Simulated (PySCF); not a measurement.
**C4H7F3Se: runs on many settings**

Aim: see how C4H7F3Se (`CC[Se]CC(F)(F)F`) answers to the choice of functional, basis, grid and SCF options, and what happens with inputs that are wrong on purpose.

Programs: PySCF 2.14.0, with density-fitted response routines of our own. Each step states its level of theory. These are calculated values for one molecule, in the gas phase or a continuum, unless marked as measured. Atoms are numbered from 0 throughout.

## Step 1: The starting structure

15 atoms, charge 0, multiplicity 1; geometry from: GFN2-xTB.

Bonds of the start (Å): C0–C1 1.52, C1–Se2 1.98, Se2–C3 1.97, C3–C4 1.51, C4–F5 1.34, C4–F6 1.34, C4–F7 1.35, C0–H8 1.09, C0–H9 1.09, C0–H10 1.09, C1–H11 1.09, C1–H12 1.09, C3–H13 1.09, C3–H14 1.09.

## Step 2: Ultraviolet spectrum: wB97X/ANO-RCC-VDZP

What the job is given:

```
{"job": {"kind": "uv", "xc": "wB97X", "basis": "ANO-RCC-VDZP", "nstates": 12, "ntriplets": 2, "tda": false, "scf": {"guess": "atom"}}, "charge": 0, "multiplicity": 1}
C      2.622842     0.283565    -0.515289
C      1.228065    -0.276646    -0.315604
Se     0.223551     0.847257     0.973981
C     -1.421843    -0.227530     1.053661
C     -2.362811     0.158532    -0.057419
F     -2.688871     1.453985    -0.022884
F     -1.848282    -0.079064    -1.273099
F     -3.518006    -0.530202     0.001729
H      2.577612     1.292120    -0.922069
H      3.176028    -0.345538    -1.209437
H      3.160857     0.317582     0.430589
H      0.669116    -0.288747    -1.251292
H      1.263710    -1.282561     0.106740
H     -1.174722    -1.286610     0.971314
H     -1.911660    -0.028154     2.007166
```

With the program's defaults for keys left out, this is: TDDFT wB97X/ANO-RCC-VDZP, vertical, gas phase, core orbitals frozen in the response.

Started as:

```bash
> OMP_NUM_THREADS=1 python probes_run.py task.json out
```

One launch serves the whole session: the jobs run in the order shown.

What it wrote:

```text
final grid: 130328 points
cycle   1  E = -2839.1250975157  dE =  2.168e+00  |g| = 9.101e-01  |ddm| = 5.322e+00
cycle   2  E = -2839.1661610594  dE = -4.106e-02  |g| = 8.651e-01  |ddm| = 1.167e+00
cycle   3  E = -2839.2946328241  dE = -1.285e-01  |g| = 8.004e-02  |ddm| = 5.633e-01
cycle   4  E = -2839.2959410748  dE = -1.308e-03  |g| = 3.099e-02  |ddm| = 8.648e-02
cycle   5  E = -2839.2961900516  dE = -2.490e-04  |g| = 5.359e-03  |ddm| = 3.543e-02
cycle   6  E = -2839.2961991822  dE = -9.131e-06  |g| = 1.726e-03  |ddm| = 9.340e-03
cycle   7  E = -2839.2962000901  dE = -9.079e-07  |g| = 4.377e-04  |ddm| = 2.767e-03
cycle   8  E = -2839.2962001802  dE = -9.011e-08  |g| = 1.448e-04  |ddm| = 1.164e-03
cycle   9  E = -2839.2962001886  dE = -8.440e-09  |g| = 4.849e-05  |ddm| = 3.172e-04
cycle  10  E = -2839.2962001899  dE = -1.231e-09  |g| = 2.277e-05  |ddm| = 1.421e-04
cycle  11  E = -2839.2962001901  dE = -2.588e-10  |g| = 8.244e-06  |ddm| = 5.733e-05
converged SCF energy = -2839.2962001901

Static polarisability (au): isotropic 70.118, principal 55.777 66.154 88.422

Singlet excitations
state   eV       nm        f      main configurations
  1   4.8563    255.3   0.00013   H->L 0.75, H->L+3 0.13
  2   6.3787    194.4   0.00231   H->L+2 0.62, H->L+3 0.17, H->L+4 0.15
  3   6.8752    180.3   0.02198   H->L+1 0.90
  4   7.7906    159.1   0.11928   H-1->L 0.79, H-1->L+3 0.11
  5   7.8976    157.0   0.00907   H->L+3 0.44, H->L+4 0.36, H->L 0.11
  6   8.0264    154.5   0.03104   H->L+4 0.42, H->L+2 0.25, H->L+3 0.20
  7   8.6246    143.8   0.05816   H->L+5 0.91
  8   8.8386    140.3   0.19819   H-1->L+2 0.53, H-2->L 0.14, H-1->L+3 0.11
  9   9.0318    137.3   0.02216   H-1->L+1 0.80
 10   9.3384    132.8   0.09064   H-2->L 0.49, H-1->L+1 0.09, H->L+6 0.09
 11   9.4961    130.6   0.01414   H->L+6 0.54, H-3->L 0.14, H->L+7 0.09
 12   9.6565    128.4   0.00856   H-3->L 0.75, H->L+6 0.09

Triplet excitations (Tamm-Dancoff, eV): 4.3541 5.4541
```

Wall time 3.1 min (1 thread, shared host).

Frontier orbitals and where they lie:

```csv
orbital,eV,atoms
HOMO−3,-12.91,"C0 30 %, C1 21 %, H8 13 %"
HOMO−2,-12.34,"Se2 30 %, C3 23 %, C0 14 %"
HOMO−1,-11.15,"Se2 56 %, C1 20 %, C3 6 %"
HOMO,-8.92,"Se2 81 %, C1 5 %, C3 4 %"
LUMO,1.73,"Se2 30 %, C3 10 %, H9 10 %"
LUMO+1,2.14,"H13 24 %, H14 19 %, H12 16 %"
LUMO+2,2.92,"Se2 39 %, C1 16 %, H8 8 %"
```

With each of the 12 states as a Gaussian band of 0.4 eV half-width at 1/e, the curve within the window shown has maxima at 180 nm (ε 940), 159 nm (ε 6,200), 140 nm (ε 11,000) L/(mol cm). Beyond the last state computed it falls off for lack of states. The curve at chosen wavelengths:

| nm | ε (L/mol/cm) |
| --- | --- |
| 125 | 694 |
| 132 | 5606 |
| 138 | 10481 |
| 145 | 8243 |
| 152 | 4400 |
| 158 | 6178 |
| 165 | 3720 |
| 171 | 1294 |
| 178 | 922 |
| 185 | 813 |
| 191 | 467 |
| 198 | 183 |
| 205 | 64 |
| 211 | 23 |
| 218 | 5 |
| 225 | 1 |
| 231 | 1 |
| 238 | 2 |
| 245 | 4 |
| 251 | 5 |
| 258 | 5 |
| 264 | 5 |
| 271 | 3 |
| 278 | 2 |
| 284 | 1 |
| 291 | 1 |

Leading natural transition orbitals of singlet state 8: the hole lies on Se2 59 %; C1, C3 about 12 % each; the particle on Se2 47 %; C1 20 %; H14 8 %.

Leading natural transition orbitals of singlet state 1: the hole lies on Se2 82 %; the particle on Se2 51 %; C3 13 %; C1 10 %.

Ground-state properties from the same run:

```csv
property,computed
dipole moment (D),2.75
polarisability (Å³),10.39
HOMO–LUMO gap (eV),10.65
−ε(HOMO) (eV),8.92
```

The fields below are evaluated on a grid from the run's orbitals.

Frontier orbitals at wB97X/ANO-RCC-VDZP, with the share of their density that lies nearest to each atom:

```csv
orbital,energy (eV),lies on
HOMO,-8.92,Se2 81 %
LUMO,1.73,"Se2 29 %; H8, H10 about 12 % each; H9 9 %"
```

ELF in a plane through or near 5 of the atoms.

Ten even steps from ' ' (0.00) to '@' (0.99):
```
                                                        
                                                        
                                                        
                                ..::::..                
                              ::++****--                
                    ..####    ++%%%%%%==                
        ..====::    ==@@@@++  **%%--##--  ::==::        
        **@@@@##::..**@@@@%%  ++%%####==--##%%++..      
      ..##@@@@@@++++**@@@@**    ::====::##**%%**::      
      ..**@@@@%%++%%----**==    ..++**==####%%**::      
        ..++##**++%%--..++==..::==**%%++::**##==..      
          ::++++====++**++--..++**--++--  ..--::        
          ==##**::..--==::::..++%%**++==..              
          ==##++        ......::********==              
          ..::..          ..    ..--==**++              
                          ..        ::--::              
                                                        
                                                        
                                                        
                                                        
```
The map spans 12.2 Å across and 8.3 Å up, centred on the molecule. Atoms in the plane (x, y in Å): C1 (-1.3, 0.0), F6 (1.6, 1.5), F7 (3.5, 0.5), H9 (-3.3, 0.5), H11 (-0.9, 1.0).

log10 of the density (e/Å³) in the same plane.

Ten even steps from ' ' (-4.0) to '@' (1.6):
```
                                                        
                                ........                
                            ....::::::::....            
                    ........::--======--::::..          
          ........::::::::::--==++**++==--::::....      
      ....::----------====--==++##%%##**====----::..    
      ..--==========++++++++==**%%@@%%**++++++==--::    
    ..::--++****++++******++==**##%%##****####++--::..  
    ..--==**####******####**==++****######%%%%**==::..  
    ..--==**##########%%##**++++++**######%%%%**==::..  
    ..::==++**########%%##**++++**####****##**++--::..  
    ..::--++**********##****++**######**++++++==--..    
      ..--==++++++++++**++++++**######**++==--::::..    
      ..::--============++++++++******++==--::....      
        ..::------------========++++++++==--::          
          ..::::::::::------------======--::..          
                  ....::::::::::::::--::::..            
                      ....................              
                                                        
                                                        
```
The map spans 12.2 Å across and 8.3 Å up, centred on the molecule. Atoms in the plane (x, y in Å): C1 (-1.3, 0.0), F6 (1.6, 1.5), F7 (3.5, 0.5), H9 (-3.3, 0.5), H11 (-0.9, 1.0).

On the surface of density 0.002 e/bohr³ the electrostatic potential runs from -0.85 V near Se2 to 1.44 V near H13.

## Step 3: Indirect couplings: B97-D/3-21G in dichloromethane

The job, as its differences from that of step 2:

```diff
@@ -1,2 +1,2 @@
-{"job": {"kind": "uv", "xc": "wB97X", "basis": "ANO-RCC-VDZP", "nstates": 12, "ntriplets": 2, "tda": false, "scf": {"guess": "atom"}}, "charge": 0, "multiplicity": 1}
+{"job": {"kind": "j", "xc": "B97-D", "basis": "3-21G", "solvent": "dichloromethane", "scf": {"guess": "sap", "conv": 1e-08}}, "charge": 0, "multiplicity": 1}
 C      2.622842     0.283565    -0.515289
```

Method: B97-D/3-21G indirect spin-spin coupling, non-relativistic, IEF-PCM dichloromethane.

What it wrote:

```text
final grid: 130328 points
cycle   1  E = -2835.1021211781  dE =  4.650e+00  |g| = 4.307e+00  |ddm| = 1.525e+01
cycle   2  E = -2795.9315893192  dE =  3.917e+01  |g| = 9.915e+00  |ddm| = 1.588e+01
cycle   3  E = -2837.0579605889  dE = -4.113e+01  |g| = 4.345e+00  |ddm| = 1.259e+01
cycle   4  E = -2841.3016550900  dE = -4.244e+00  |g| = 3.064e+00  |ddm| = 8.549e+00
cycle   5  E = -2844.4967376152  dE = -3.195e+00  |g| = 1.424e+00  |ddm| = 6.265e+00
cycle   6  E = -2844.8069770736  dE = -3.102e-01  |g| = 4.611e-01  |ddm| = 1.402e+00
cycle   7  E = -2844.8421090060  dE = -3.513e-02  |g| = 1.347e-01  |ddm| = 5.327e-01
cycle   8  E = -2844.8447420889  dE = -2.633e-03  |g| = 5.888e-02  |ddm| = 1.840e-01
cycle   9  E = -2844.8454507245  dE = -7.086e-04  |g| = 2.745e-02  |ddm| = 7.816e-02
cycle  10  E = -2844.8456198232  dE = -1.691e-04  |g| = 8.614e-03  |ddm| = 3.846e-02
cycle  11  E = -2844.8456312831  dE = -1.146e-05  |g| = 2.915e-03  |ddm| = 9.933e-03
cycle  12  E = -2844.8456334520  dE = -2.169e-06  |g| = 2.492e-04  |ddm| = 3.155e-03
cycle  13  E = -2844.8456334629  dE = -1.094e-08  |g| = 1.459e-04  |ddm| = 4.240e-04
cycle  14  E = -2844.8456334671  dE = -4.155e-09  |g| = 3.529e-05  |ddm| = 1.692e-04
converged SCF energy = -2844.8456334671

Indirect spin-spin couplings (Hz)
  i      j    bonds     total        FC       PSO       DSO        SD
  0 C    1 C    1     28.257    28.303    -0.304     0.258         -
  0 C    3 C    3      2.854     2.969    -0.025    -0.091         -
  0 C    5 F    5     -0.160    -0.067     0.105    -0.202     0.004
  0 C    6 F    5      0.217     0.241    -0.010    -0.046     0.032
  0 C    7 F    5      0.708     0.843     0.098    -0.226    -0.008
  0 C    8 H    1     96.197    94.231     1.105     0.861         -
  0 C    9 H    1     97.218    95.325     1.107     0.786         -
  0 C   10 H    1     96.013    94.047     1.105     0.861         -
  0 C   11 H    2     -3.085    -3.199     0.123    -0.009         -
  0 C   12 H    2     -3.314    -3.411     0.130    -0.033         -
  0 C   13 H    4     -0.418    -0.296     0.054    -0.177         -
  0 C   14 H    4     -0.184     0.145     0.094    -0.423         -
  1 C    3 C    2     -0.847    -0.884     0.014     0.023         -
  1 C    4 C    3     -0.144    -0.164    -0.009     0.029         -
  1 C    6 F    4      5.581     5.376    -0.185     0.312     0.079
  1 C    7 F    4     -0.336    -0.198     0.022    -0.172     0.012
  1 C    8 H    2     -4.473    -4.606     0.055     0.077         -
  1 C    9 H    2     -1.975    -2.191     0.195     0.021         -
  1 C   10 H    2     -4.576    -4.704     0.053     0.074         -
  1 C   11 H    1    107.848   105.925     0.557     1.366         -
  1 C   12 H    1    104.991   103.044     0.617     1.331         -
  1 C   13 H    3      3.188     2.866    -0.050     0.372         -
  1 C   14 H    3      3.475     3.829     0.124    -0.478         -
  3 C    4 C    1     49.340    49.766    -0.923     0.497         -
  3 C    5 F    2     28.948    30.358    -2.555     0.310     0.836
  3 C    6 F    2     28.278    29.258    -2.232     0.320     0.932
  3 C    7 F    2     22.026    23.759    -2.264     0.265     0.265
  3 C    8 H    4     -0.466    -0.130     0.056    -0.392         -
  3 C    9 H    4      0.853     1.051     0.075    -0.273         -
  3 C   10 H    4     -0.369    -0.053     0.041    -0.358         -
  3 C   11 H    3      0.728     0.582    -0.046     0.192         -
  3 C   12 H    3      1.416     1.193    -0.048     0.271         -
  3 C   13 H    1    109.030   106.788     0.683     1.560         -
  3 C   14 H    1    108.247   106.000     0.704     1.543         -
  4 C    5 F    1   -313.910  -295.114   -25.499     1.833     4.871
  4 C    6 F    1   -314.041  -297.603   -23.519     1.839     5.242
  4 C    7 F    1   -321.817  -305.683   -23.242     1.749     5.358
  4 C    9 H    5     -0.196    -0.097     0.056    -0.155         -
  4 C   10 H    5     -0.174     0.005     0.061    -0.241         -
  4 C   11 H    4      0.521     0.352    -0.107     0.276         -
  4 C   13 H    2     -2.996    -3.444    -0.086     0.535         -
  4 C   14 H    2     -3.500    -3.965    -0.076     0.541         -
  5 F    6 F    2     41.219    21.070   -23.119     0.592    42.676
  5 F    7 F    2     36.135    21.537   -27.134     0.383    41.349
  5 F    8 H    6     -0.241     0.025     0.106    -0.360    -0.012
  5 F    9 H    6     -0.449    -0.005     0.358    -0.791    -0.011
  5 F   10 H    6     -0.667     0.002     0.321    -0.989    -0.002
  5 F   11 H    5      0.378     0.081     0.474    -0.123    -0.054
  5 F   13 H    3     11.080    12.271     0.389    -1.613     0.034
  5 F   14 H    3     -0.371    -1.144     0.405     0.703    -0.335
  6 F    7 F    2     44.340    24.596   -23.107     0.431    42.419
  6 F    9 H    6     -0.184    -0.036    -0.009    -0.166     0.027
  6 F   10 H    6      0.194     0.763     0.185    -0.759     0.005
  6 F   11 H    5      3.756     2.389    -1.539     2.652     0.254
  6 F   12 H    5     -0.236    -0.300    -0.288     0.388    -0.036
  6 F   13 H    3     -0.633    -1.436     0.352     0.791    -0.340
  6 F   14 H    3     12.649    13.820     0.394    -1.610     0.045
  7 F    8 H    6     -0.554    -0.027     0.355    -0.846    -0.036
  7 F   10 H    6     -0.477    -0.023     0.439    -0.933     0.040
  7 F   11 H    5      0.635     0.710     0.456    -0.477    -0.054
  7 F   13 H    3     -0.115    -0.816     0.462     0.576    -0.338
  7 F   14 H    3      0.149    -0.635     0.528     0.617    -0.361
  8 H    9 H    2    -13.486   -12.411     1.126    -2.201         -
  8 H   10 H    2    -12.238   -11.390     1.094    -1.942         -
  8 H   11 H    3      3.262     2.965     0.055     0.242         -
  8 H   12 H    3      8.936    10.287     1.014    -2.365         -
  8 H   13 H    5     -0.874     0.004     0.310    -1.188         -
  8 H   14 H    5     -1.308     0.002     0.340    -1.649         -
  9 H   10 H    2    -13.410   -12.320     1.130    -2.220         -
  9 H   11 H    3      2.443     2.331     0.112     0.001         -
  9 H   12 H    3      2.611     2.557     0.121    -0.067         -
  9 H   13 H    5     -0.278     0.020     0.212    -0.510         -
  9 H   14 H    5     -0.493     0.462     0.404    -1.359         -
 10 H   11 H    3      8.862    10.163     1.002    -2.303         -
 10 H   12 H    3      3.035     2.829     0.088     0.118         -
 10 H   13 H    5     -0.502     0.002     0.141    -0.645         -
 10 H   14 H    5     -1.073    -0.002     0.238    -1.308         -
 11 H   12 H    2     -9.460    -9.373     0.896    -0.983         -
 11 H   13 H    4      0.588    -0.180    -0.292     1.060         -
 11 H   14 H    4     -1.579    -0.420     0.469    -1.628         -
 12 H   13 H    4      1.908    -0.005    -0.790     2.703         -
 12 H   14 H    4     -0.918    -0.310     0.266    -0.874         -
 13 H   14 H    2    -12.733   -12.886     0.923    -0.770         -
```

Wall time 40 s (1 thread, shared host).

This basis has no tight s functions, so the Fermi-contact terms are rough.

Couplings of 1 Hz or more, nine at most for each number of bonds, with means over like pairs (isotopes 13C, 19F, 1H):

```csv
pair,bonds,J (Hz),Fermi contact (Hz),dihedral (°)
C4–F5,1,-316.6,-299.5,–
C3–H13,1,108.6,106.4,–
C1–H11,1,106.4,104.5,–
C0–H8,1,96.5,94.5,–
C3–C4,1,49.3,49.8,–
C0–C1,1,28.3,28.3,–
F5–F6,2,40.6,22.4,–
C3–F5,2,26.4,27.8,–
H8–H9,2,-13.0,-12.0,–
H13–H14,2,-12.7,-12.9,–
H11–H12,2,-9.5,-9.4,–
C1–H8,2,-3.7,-3.8,–
C4–H13,2,-3.2,-3.7,–
C0–H11,2,-3.2,-3.3,–
H8–H11,3,4.9,5.2,–
F5–H13,3,3.8,3.7,–
C1–H13,3,3.3,3.3,–
C0–C3,3,2.9,3.0,-177
C3–H11,3,1.1,0.9,62
C1–F6,4,1.7,1.7,–
```

The spin-dipole term was solved for some atoms only; pairs without it lack that part.

The response was solved for the nuclei of C, F, H alone, so couplings that need other nuclei can be missing.

## Step 4: Shielding tensors: BLYP/ANO-RCC-VDZP in chloroform

The job, as its differences from that of step 3:

```diff
@@ -1,2 +1,2 @@
-{"job": {"kind": "j", "xc": "B97-D", "basis": "3-21G", "solvent": "dichloromethane", "scf": {"guess": "sap", "conv": 1e-08}}, "charge": 0, "multiplicity": 1}
+{"job": {"kind": "nmr", "xc": "BLYP", "basis": "ANO-RCC-VDZP", "solvent": "chloroform", "pop": false, "scf": {"level_shift": 0.1}}, "charge": 0, "multiplicity": 1}
 C      2.622842     0.283565    -0.515289
```

With the program's defaults for keys left out, this is: GIAO BLYP/ANO-RCC-VDZP NMR shielding, non-relativistic, IEF-PCM chloroform.

ANO-RCC is contracted for a relativistic Hamiltonian, so without one its core functions misfit and properties at heavier nuclei are off.

What it wrote:

```text
final grid: 130328 points
cycle   1  E = -2839.1310758381  dE =  8.375e-01  |g| = 9.819e-01  |ddm| = 5.272e+00
cycle   2  E = -2838.8733354371  dE =  2.577e-01  |g| = 1.623e+00  |ddm| = 1.641e+00
cycle   3  E = -2839.3032305450  dE = -4.299e-01  |g| = 1.801e-01  |ddm| = 8.642e-01
cycle   4  E = -2839.3100322187  dE = -6.802e-03  |g| = 4.999e-02  |ddm| = 1.841e-01
cycle   5  E = -2839.3105897726  dE = -5.576e-04  |g| = 7.119e-03  |ddm| = 4.381e-02
cycle   6  E = -2839.3105990981  dE = -9.325e-06  |g| = 4.240e-03  |ddm| = 1.022e-02
cycle   7  E = -2839.3106030031  dE = -3.905e-06  |g| = 9.515e-04  |ddm| = 3.493e-03
cycle   8  E = -2839.3106031757  dE = -1.726e-07  |g| = 3.425e-04  |ddm| = 1.055e-03
cycle   9  E = -2839.3106031968  dE = -2.109e-08  |g| = 1.130e-04  |ddm| = 2.673e-04
cycle  10  E = -2839.3106031991  dE = -2.306e-09  |g| = 2.983e-05  |ddm| = 9.621e-05
cycle  11  E = -2839.3106031993  dE = -1.983e-10  |g| = 1.227e-05  |ddm| = 4.017e-05
level shift removed, Fock matrix diagonalised once more
converged SCF energy = -2839.3106031993

GIAO shielding tensors (ppm)
atom      isotropic    diamagn.    paramagn.     s11        s22        s33       span
  0 C      167.830     235.351     -67.521    155.855    161.836    185.797     29.942
  1 C      142.879     242.348     -99.469    105.776    153.237    169.623     63.847
  2 Se    1606.697    3095.116   -1488.419   1311.347   1395.003   2113.742    802.395
  3 C      142.086     246.186    -104.101    126.244    139.321    160.693     34.449
  4 C       41.174     243.084    -201.911     33.729     42.555     47.236     13.507
  5 F      250.245     470.717    -220.472    170.639    247.183    332.912    162.273
  6 F      248.640     478.497    -229.858    173.554    244.633    327.732    154.178
  7 F      245.492     465.165    -219.673    159.169    241.230    336.078    176.909
  8 H       30.478      29.460       1.018     25.912     29.276     36.246     10.334
  9 H       30.173      27.237       2.936     25.534     27.276     37.709     12.176
 10 H       30.487      28.626       1.861     25.945     29.182     36.333     10.387
 11 H       28.203      33.362      -5.159     21.313     30.129     33.167     11.853
 12 H       28.691      32.347      -3.656     23.251     27.992     34.830     11.580
 13 H       28.802      32.767      -3.965     23.536     28.536     34.335     10.800
 14 H       28.662      29.463      -0.801     22.583     28.043     35.359     12.776
```

It took 2.3 min on 1 thread, shared host.

No reference compound was run at this level, so shieldings alone are listed. Atoms listed in one row are averaged.

```csv
atoms,environment,σ (ppm)
C4,CF3 carbon,41.2
C3,sp3 CH2 bonded to Se,142.1
C1,sp3 CH2 bonded to Se,142.9
C0,methyl carbon,167.8
"H11, H12",hydrogen on an sp3 CH2 bonded to Se,28.45
"H13, H14",hydrogen on an sp3 CH2 bonded to Se,28.73
"H8, H9, H10",hydrogen on a methyl carbon,30.38
Se2,selenium bonded to 2 C,1607
"F5, F6, F7",fluorine of a CF3 group,248.1
```

(Part 1 of 2 ends here.)
